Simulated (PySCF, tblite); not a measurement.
# C6H9ClGe: geometry, infrared bands and NMR shifts

Aim: predict the infrared bands and NMR shifts of C6H9ClGe (`C#[C][GeH2][CH2]/C(C)=C\Cl`).

Computed with tblite 0.8.0 and PySCF 2.14.0, with density-fitted response routines of our own, on a single molecule in the gas phase. Atoms are numbered from 0 throughout.

## (1) The starting structure

17 atoms, charge 0, multiplicity 1; geometry from: force field or distance geometry start.

Bonds of the start (Å): C0–C1 1.22, C1–Ge2 1.87, Ge2–C3 1.93, C3–C4 1.47, C4–C5 1.49, C4–C6 1.33, C6–Cl7 1.73, C0–H8 1.06, Ge2–H9 1.56, Ge2–H10 1.54, C3–H11 1.13, C3–H12 1.14, C5–H13 1.12, C5–H14 1.10, C5–H15 1.11, C6–H16 1.10.

## (2) Optimising the geometry with GFN2-xTB

The job: settings as JSON, then the geometry in Å.

```
{"job": {"kind": "relax", "xc": "GFN2-xTB", "basis": "xTB"}, "charge": 0, "multiplicity": 1}
C      3.652500     0.347600     1.429700
C      2.788800     0.115100     0.600700
Ge     1.490100    -0.272100    -0.694500
C     -0.153000    -0.957200     0.047900
C     -1.328700    -0.084600    -0.082800
C     -1.408100     1.299400     0.468400
C     -2.382500    -0.530000    -0.760200
Cl    -2.350500    -2.129200    -1.429200
H      4.399500     0.552000     2.150600
H      2.056600    -1.366600    -1.653700
H      1.301200     1.001400    -1.534500
H     -0.390500    -1.990000    -0.357000
H      0.021200    -1.082100     1.167200
H     -2.021200     1.301200     1.401500
H     -0.426100     1.765600     0.660400
H     -1.974800     1.951200    -0.236700
H     -3.281500     0.090400    -0.888700
```

The run is started by

```bash
> OMP_NUM_THREADS=1 python probes_run.py task.json out
```

One launch serves the whole session: the jobs run in the order shown.

What it wrote:

```text
step      E/eV     max force
  0    -647.27209    2.254
  1    -647.37192    4.915
  2    -647.45846    1.918
  3    -647.51749    0.656
  4    -647.54387    0.548
  5    -647.58276    0.867
  6    -647.60094    0.400
  7    -647.61146    0.245
  8    -647.61697    0.230
  9    -647.62319    0.212
 10    -647.63003    0.246
 11    -647.63663    0.189
 12    -647.64209    0.213
 13    -647.64648    0.211
 14    -647.65009    0.171
 15    -647.65322    0.132
 16    -647.65549    0.114
 17    -647.65718    0.094
 18    -647.65882    0.141
 19    -647.66055    0.153
 20    -647.66221    0.113
 21    -647.66368    0.108
 22    -647.66498    0.090
 23    -647.66607    0.098
 24    -647.66691    0.073
 25    -647.66764    0.065
 26    -647.66846    0.074
 27    -647.66954    0.123
 28    -647.67089    0.146
 29    -647.67233    0.125
 30    -647.67380    0.092
 31    -647.67548    0.108
 32    -647.67757    0.156
 33    -647.67993    0.199
 34    -647.68215    0.176
 35    -647.68383    0.102
 36    -647.68495    0.083
 37    -647.68586    0.083
 38    -647.68670    0.103
 39    -647.68751    0.095
 40    -647.68833    0.075
 41    -647.68914    0.074
 42    -647.68991    0.093
 43    -647.69071    0.104
 44    -647.69157    0.099
 45    -647.69246    0.086
 46    -647.69338    0.077
 47    -647.69430    0.077
 48    -647.69528    0.084
 49    -647.69645    0.107
 50    -647.69779    0.116
 51    -647.69921    0.096
 52    -647.70061    0.127
 53    -647.70174    0.117
 54    -647.70336    0.095
 55    -647.70501    0.096
 56    -647.70607    0.074
 57    -647.70740    0.091
 58    -647.70878    0.095
 59    -647.71016    0.085
 60    -647.71114    0.109
 61    -647.71209    0.071
 62    -647.71309    0.064
 63    -647.71427    0.067
 64    -647.71520    0.073
 65    -647.71655    0.071
 66    -647.71724    0.033
 67    -647.71753    0.027
 68    -647.71768    0.029
 69    -647.71788    0.029
 70    -647.71820    0.037
 71    -647.71862    0.047
 72    -647.71900    0.047
 73    -647.71944    0.053
 74    -647.72013    0.055
 75    -647.72128    0.082
 76    -647.72289    0.111
 77    -647.72449    0.164
 78    -647.72568    0.180
 79    -647.72809    0.171
 80    -647.73075    0.156
 81    -647.73514    0.225
 82    -647.74126    0.373
 83    -647.74214    0.209
 84    -647.74763    0.148
 85    -647.75086    0.186
 86    -647.75511    0.160
 87    -647.76266    0.222
 88    -647.76754    0.206
 89    -647.77049    0.255
 90    -647.77325    0.135
 91    -647.77560    0.115
 92    -647.78001    0.139
 93    -647.78411    0.212
 94    -647.78755    0.137
 95    -647.79015    0.145
 96    -647.79216    0.146
 97    -647.79445    0.139
 98    -647.79687    0.113
 99    -647.79917    0.128
100    -647.80160    0.113
101    -647.80452    0.110
102    -647.80770    0.129
103    -647.81059    0.192
104    -647.81287    0.174
105    -647.81472    0.204
106    -647.81633    0.136
107    -647.81803    0.109
108    -647.81960    0.081
109    -647.82134    0.092
110    -647.82266    0.090
111    -647.82460    0.128
112    -647.82692    0.132
113    -647.82908    0.164
114    -647.83160    0.086
115    -647.83331    0.130
116    -647.83544    0.101
117    -647.83755    0.102
118    -647.83956    0.135
119    -647.84113    0.150
120    -647.84292    0.129
121    -647.84469    0.089
122    -647.84591    0.069
123    -647.84663    0.066
124    -647.84708    0.044
125    -647.84754    0.047
126    -647.84797    0.048
127    -647.84826    0.049
128    -647.84846    0.030
129    -647.84859    0.024
130    -647.84869    0.021
131    -647.84877    0.024
132    -647.84884    0.019
133    -647.84889    0.017
134    -647.84892    0.014
135    -647.84894    0.011
136    -647.84897    0.014
137    -647.84902    0.016
138    -647.84907    0.018
139    -647.84914    0.020
140    -647.84920    0.017
141    -647.84925    0.015
142    -647.84929    0.017
143    -647.84936    0.020
144    -647.84947    0.025
145    -647.84959    0.024
146    -647.84967    0.015
147    -647.84972    0.015
148    -647.84977    0.015
149    -647.84986    0.026
150    -647.85002    0.039
151    -647.85026    0.039
152    -647.85048    0.033
153    -647.85066    0.027
154    -647.85079    0.032
155    -647.85091    0.039
156    -647.85108    0.033
157    -647.85127    0.036
158    -647.85144    0.036
159    -647.85159    0.031
160    -647.85170    0.025
161    -647.85175    0.014
162    -647.85178    0.009
```

The steps of the relaxation: (not every step is listed)

```csv
step,energy from step 0 (eV),largest force (eV/Å)
0,0.0000,2.2541
1,-0.0998,4.9151
2,-0.1864,1.9181
3,-0.2454,0.6565
4,-0.2718,0.5476
5,-0.3107,0.8671
6,-0.3288,0.4002
7,-0.3394,0.2450
8,-0.3449,0.2303
22,-0.3929,0.0902
36,-0.4129,0.0835
50,-0.4257,0.1158
64,-0.4431,0.0726
78,-0.4536,0.1796
92,-0.5079,0.1389
106,-0.5442,0.1363
120,-0.5708,0.1293
134,-0.5768,0.0145
148,-0.5777,0.0151
157,-0.5792,0.0356
158,-0.5793,0.0362
159,-0.5795,0.0307
160,-0.5796,0.0249
161,-0.5797,0.0142
162,-0.5797,0.0091
```

Distances of close pairs at the start and the end, largest changes first:

```csv
bond,before (Å),after (Å),change (Å)
Ge2–C3,1.929,1.998,+0.069
Ge2–H9,1.562,1.499,-0.062
C3–H12,1.140,1.090,-0.050
C3–H11,1.134,1.093,-0.041
Ge2–H10,1.537,1.501,-0.036
C1–Ge2,1.875,1.908,+0.034
C5–H15,1.115,1.087,-0.028
C5–H13,1.116,1.090,-0.027
```

The next job starts from the end point, and lists it.

## (3) Vibrational analysis with GFN2-xTB

The job: settings as JSON, then the geometry in Å.

```
{"job": {"kind": "ir", "xc": "GFN2-xTB", "basis": "xTB"}, "charge": 0, "multiplicity": 1}
C      3.856820     0.187379     0.943294
C      2.912609    -0.127317     0.268024
Ge     1.386300    -0.619148    -0.766571
C     -0.158583    -0.612010     0.500516
C     -1.362412     0.084398    -0.034065
C     -1.980532     1.140724     0.827250
C     -1.864610    -0.213934    -1.224723
Cl    -1.113441    -1.405242    -2.211293
H      4.690403     0.459750     1.526434
H      1.716035    -1.960974    -1.348853
H      1.277255     0.420562    -1.843481
H     -0.405848    -1.654452     0.716966
H      0.155652    -0.152818     1.437227
H     -2.271717     0.715888     1.787561
H     -1.252966     1.929057     1.018624
H     -2.856594     1.575357     0.352948
H     -2.735368     0.244810    -1.660844
```

What it wrote:

```text
mode    cm-1     km/mol
  1      48.7      0.56
  2      67.0      0.69
  3      85.5      1.28
  4     127.3      5.69
  5     162.4      0.21
  6     217.2      0.65
  7     224.2      3.55
  8     235.8      1.56
  9     272.9      7.46
 10     316.9      5.89
 11     418.8     42.80
 12     440.2      1.94
 13     457.4     12.23
 14     503.8     71.00
 15     621.0     37.85
 16     660.0     11.80
 17     666.7     22.85
 18     705.4    163.73
 19     713.4    121.31
 20     754.5     80.33
 21     778.6     11.90
 22     798.8     12.29
 23     817.3    167.01
 24     911.7     27.92
 25    1010.7     13.64
 26    1024.7     11.95
 27    1109.8     12.09
 28    1162.2     11.98
 29    1199.7     23.15
 30    1281.4     32.28
 31    1397.4      5.21
 32    1444.4      6.04
 33    1474.2      4.86
 34    1478.6      5.14
 35    1689.3     11.28
 36    1962.8    234.47
 37    2023.2    415.07
 38    2186.4     15.87
 39    2935.9     20.65
 40    2990.8     16.28
 41    3000.7     18.35
 42    3014.1     20.87
 43    3045.0     26.48
 44    3099.1      8.85
 45    3342.9      1.76
```

Which atoms move in the most intense modes:

```csv
cm⁻¹,km/mol,atoms
419,42.8,"H9 34 %, H10 33 %"
504,71.0,"C0 37 %, C1 31 %, Ge2 25 %"
705,163.7,"H9 44 %, H8 21 %"
713,121.3,"H10 66 %, H8 16 %"
754,80.3,"H16 47 %, H9 15 %, C6 12 %"
817,167.0,"H10 46 %, H9 46 %"
1963,234.5,"H10 55 %, H9 44 %"
2023,415.1,"H9 55 %, H10 43 %"
```

## (4) Shielding tensors: PBE0/pcSseg-1

The job, as its differences from that of step 3:

```diff
@@ -1,2 +1,2 @@
-{"job": {"kind": "ir", "xc": "GFN2-xTB", "basis": "xTB"}, "charge": 0, "multiplicity": 1}
+{"job": {"kind": "nmr", "xc": "PBE0", "basis": "pcSseg-1"}, "charge": 0, "multiplicity": 1}
 C      3.856820     0.187379     0.943294
```

With the program's defaults for keys left out, this is: GIAO PBE0/pcSseg-1 NMR shielding, non-relativistic, gas phase.

What it wrote:

```text
coarse grid: 67064 points
cycle   1  E = -2770.1038961093  dE =  2.782e-01  |g| = 9.602e-01  |ddm| = 4.080e+00
cycle   2  E = -2770.0778071648  dE =  2.609e-02  |g| = 9.876e-01  |ddm| = 1.311e+00
cycle   3  E = -2770.1930798643  dE = -1.153e-01  |g| = 1.352e-01  |ddm| = 7.765e-01
cycle   4  E = -2770.1955615014  dE = -2.482e-03  |g| = 8.400e-02  |ddm| = 1.882e-01
cycle   5  E = -2770.1972445174  dE = -1.683e-03  |g| = 1.455e-02  |ddm| = 7.599e-02
cycle   6  E = -2770.1972851296  dE = -4.061e-05  |g| = 7.222e-03  |ddm| = 1.775e-02
cycle   7  E = -2770.1972972335  dE = -1.210e-05  |g| = 1.847e-03  |ddm| = 6.010e-03
cycle   8  E = -2770.1972980333  dE = -7.998e-07  |g| = 3.522e-04  |ddm| = 1.897e-03
final grid: 140384 points
cycle   9  E = -2770.1973332336  dE = -5.808e-08  |g| = 4.843e-04  |ddm| = 2.518e-03
cycle  10  E = -2770.1973330971  dE =  1.364e-07  |g| = 8.801e-04  |ddm| = 1.139e-03
cycle  11  E = -2770.1973332880  dE = -1.909e-07  |g| = 1.431e-04  |ddm| = 7.065e-04
cycle  12  E = -2770.1973332930  dE = -4.952e-09  |g| = 1.871e-05  |ddm| = 1.285e-04
cycle  13  E = -2770.1973332931  dE = -8.640e-11  |g| = 6.462e-06  |ddm| = 2.729e-05
converged SCF energy = -2770.1973332931

GIAO shielding tensors (ppm)
atom      isotropic    diamagn.    paramagn.     s11        s22        s33       span
  0 C       85.206     259.748    -174.542      1.211      3.087    251.320    250.109
  1 C       95.566     266.387    -170.821     -8.882      1.324    294.257    303.140
  2 Ge    1522.191    2752.376   -1230.185   1457.940   1489.695   1618.937    160.997
  3 C      160.818     249.043     -88.224    140.112    159.863    182.481     42.368
  4 C       37.498     260.083    -222.585    -73.030     31.865    153.658    226.689
  5 C      161.139     244.128     -82.989    146.662    150.044    186.713     40.051
  6 C       63.886     252.145    -188.259    -28.659    102.970    117.347    146.007
  7 Cl     738.409    1148.066    -409.658    586.404    761.029    867.794    281.390
  8 H       29.985      33.207      -3.222     24.532     24.769     40.654     16.122
  9 H       26.829      27.589      -0.760     18.573     24.277     37.637     19.063
 10 H       27.451      27.726      -0.276     19.606     25.216     37.529     17.924
 11 H       29.272      29.695      -0.423     25.567     27.094     35.154      9.587
 12 H       30.083      32.510      -2.427     24.416     30.566     35.268     10.853
 13 H       29.650      27.716       1.935     25.555     27.675     35.721     10.167
 14 H       29.601      29.224       0.377     25.230     28.670     34.905      9.675
 15 H       29.783      28.329       1.454     25.258     28.309     35.783     10.525
 16 H       25.825      30.844      -5.020     20.698     27.721     29.054      8.356
```

Wall time 81 s (1 thread of Arm Neoverse N1, shared host); peak memory 0.87 GiB.

The references, computed at this level on geometries of the same kind, shield at (ppm): ¹H TMS 31.72, ¹³C TMS 186.9, ⁷³Ge GeMe4 1331, ³⁵Cl HCl 950. Their shielding less the atom's gives the shift. The references are single molecules in the gas phase. Atoms listed in one row are averaged.

```csv
atoms,environment,σ (ppm),δ (ppm)
C4,fully substituted alkene carbon,37.5,149.4
C6,alkene CH,63.9,123.0
C0,terminal alkyne carbon,85.2,101.7
C1,alkyne carbon,95.6,91.4
C3,allylic sp3 CH2 bonded to Ge,160.8,26.1
C5,allylic methyl carbon,161.1,25.8
H16,hydrogen on an alkene CH,25.82,5.89
"H9, H10",hydrogen on a germanium bonded to 2 C,27.14,4.58
"H11, H12",hydrogen on an allylic sp3 CH2 bonded to Ge,29.68,2.04
"H13, H14, H15",hydrogen on an allylic methyl carbon,29.68,2.04
H8,hydrogen on a terminal alkyne carbon,29.98,1.73
Ge2,"germanium bonded to 2 C, 2 H",1522,-191
Cl7,chlorine bonded to C,738,211
```

The run also stored atomic charges by several schemes (e):

```csv
atoms,Mulliken,IAO,Hirshfeld,ESP fit
C0,-0.31,-0.22,-0.11,-0.33
C1,-0.15,-0.30,-0.17,-0.22
Ge2,0.54,0.66,0.33,0.46
C3,-0.38,-0.51,-0.15,-0.36
C4,-0.36,0.03,0.01,0.37
C5,-0.14,-0.42,-0.11,-0.64
C6,-0.03,-0.22,-0.06,-0.42
Cl7,-0.10,-0.01,0.02,-0.05
```

Mayer bond orders: C0–C1 2.68, C1–Ge2 0.79, Ge2–C3 0.90, C3–C4 1.03, C4–C5 1.07, C4–C6 1.81, C6–Cl7 1.00.

## (5) What came out

```
                                                              quantity                                      value
                             strongest single infrared mode (GFN2-xTB)                      2023 cm⁻¹, 415 km/mol
                                          zero-point energy (GFN2-xTB)                              75.6 kcal/mol
                                ¹³C shifts against TMS (PBE0/pcSseg-1)  149.4, 123.0, 101.7, 91.4, 26.1, 25.8 ppm
¹H shifts against TMS (PBE0/pcSseg-1, means over atoms taken as alike)           5.89, 4.58, 2.04, 2.04, 1.73 ppm
                             ⁷³Ge shifts against GeMe4 (PBE0/pcSseg-1)                                   -191 ppm
                               ³⁵Cl shifts against HCl (PBE0/pcSseg-1)                                    211 ppm
```

What this shows: Relaxing lowered the energy by 0.580 eV in 162 steps; the close pair that moved most is Ge2–C3, from 1.929 to 1.998 Å. All 45 modes are real, so the xTB geometry is a minimum. The strongest single mode, at 2023 cm⁻¹, moves mainly H9 and H10. Unscaled tight-binding wavenumbers are off by several per cent, some by more. Its intensities can rank the bands wrongly. H16 (hydrogen on an alkene CH) lies farthest downfield among hydrogen, at 5.89 ppm; olefinic region. At PBE0/pcSseg-1: Shielding is most anisotropic at C1 (span 303 ppm, paramagnetic term -171 ppm). Spin-orbit coupling is left out, which matters for shieldings and couplings at and beside the heavy atoms.
